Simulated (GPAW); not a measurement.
HoO:

```
Ho O
1.0
     3.06403    0.00000    0.00000
    -1.53202    2.65353    0.00000
     0.00000    0.00000    2.99034
Ho O
1 1
Cartesian
  0.0000 0.0000 0.0000
  1.5320 0.8845 1.4952
```

The cell comes from a database or a generator and needn't be the stable form of this composition.

Base run:

| Property | Result |
| --- | --- |
| Program | GPAW 26.7.0 |
| Functional | PBE |
| Potentials or basis | GPAW PAW data sets (gpaw-data 1.2.1) |
| Cutoff | 600 eV |
| Basis | pw |
| k mesh | 7 × 7 × 6 |
| Occupations | gaussian, width 0.05 eV |
| Spin | collinear spin, random start |
| Starting moments | [-1.52, 0.0] μB |
| Hubbard terms | Ho f U = 6 eV |

Its results: pressure 30.4 GPa; site moments Ho -3.75; O +0.01 μB.

Q: The run is repeated on the same cell with these changes: moments at the start from [-1.52, 0.0] to [-1.32, 0.0]; fixed moment from none to -1.32 μB. What comes out?

A: Pressure 33.4 GPa; site moments Ho -1.38; O +0.00 μB.

Caveats: the cutoff is short for stress and forces, so pressures can be off by a GPa or more; one-centre terms of the f shell are cut off; the magnetic or orbital state may not be the lowest; the pressure on the cell as given is tens of GPa; the total moment is fixed, so each spin has its own Fermi level (some runs).

Time and hardware: of two timed runs behind this (inputs of 2 atoms), the shorter needed 1.7 min of wall time and the longer 22 min, on one thread of Intel Xeon at 2.7 GHz. The hosts were shared with other jobs, which can slow a run.
